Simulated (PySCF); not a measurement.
**SnCl2 (SMILES [Cl][Sn][Cl]) at r2SCAN/STO-3G**

Aim: a single-point energy of SnCl2. 

Program for the calculation: PySCF 2.14.0.

12 further runs of the same task are left out: 3 that didn't finish, 9 set aside as unsound or not needed.

### 1 The structure to begin with

SnCl2: 3 atoms, total charge 0, spin state singlet. As SMILES, `[Cl][Sn][Cl]`. The Sn2–Cl3 distance was set to 4.253 Å, away from the relaxed value. At this shape a bond of the SMILES string is far longer than usual.

Bond lengths: Cl1–Sn2 2.363 Å.

### 2 The energy at r2SCAN/STO-3G

Input file job.py:

```python
from pyscf import gto, dft

molecule = gto.M(
    atom='Cl 0.811242 3.079407 0.768800; Sn -1.139858 2.377607 -0.363800; Cl -0.368200 -1.804500 -0.392600',
    max_memory=1860,
    basis='sto-3g',
    verbose=3,
    spin=0,
    charge=0,
)

mf = dft.RKS(molecule)
mf.xc = 'r2scan'
mf.grids.level = 5
mf.conv_tol = 1e-10
mf.kernel()
if not mf.converged:
    mf = mf.newton().run(mf.mo_coeff, mf.mo_occ)

etot = mf.e_tot
print(f'total energy: {etot:.8f} hartree')
```

Launch:

```bash
$ OMP_NUM_THREADS=1 python job.py
```

Log:

```text
SCF not converged.
SCF energy = -6875.69873136427

WARN: HOMO 0.1177002663549894 > LUMO -0.18152213972565298 was found in the canonicalized orbitals.

converged SCF energy = -6875.73242742942
total energy: -6875.73242743 hartree
```

Wall time 21 s (1 thread of AMD EPYC 9R45 (Zen 5), shared host); peak memory 0.37 GiB.

### 3 What came out

Level: r2SCAN/STO-3G.

```
     quantity           value
 total energy  -6875.73243 Eh
dipole moment         19.40 D
```

In words: One bond is far stretched, which a spin-restricted single reference describes badly; a broken-symmetry solution may lie lower. The run may have ended on a state above the lowest. Mulliken charges run from -1.00 on Cl3 to +1.20 on Sn2. Relativity is left out although the molecule holds a heavy atom.
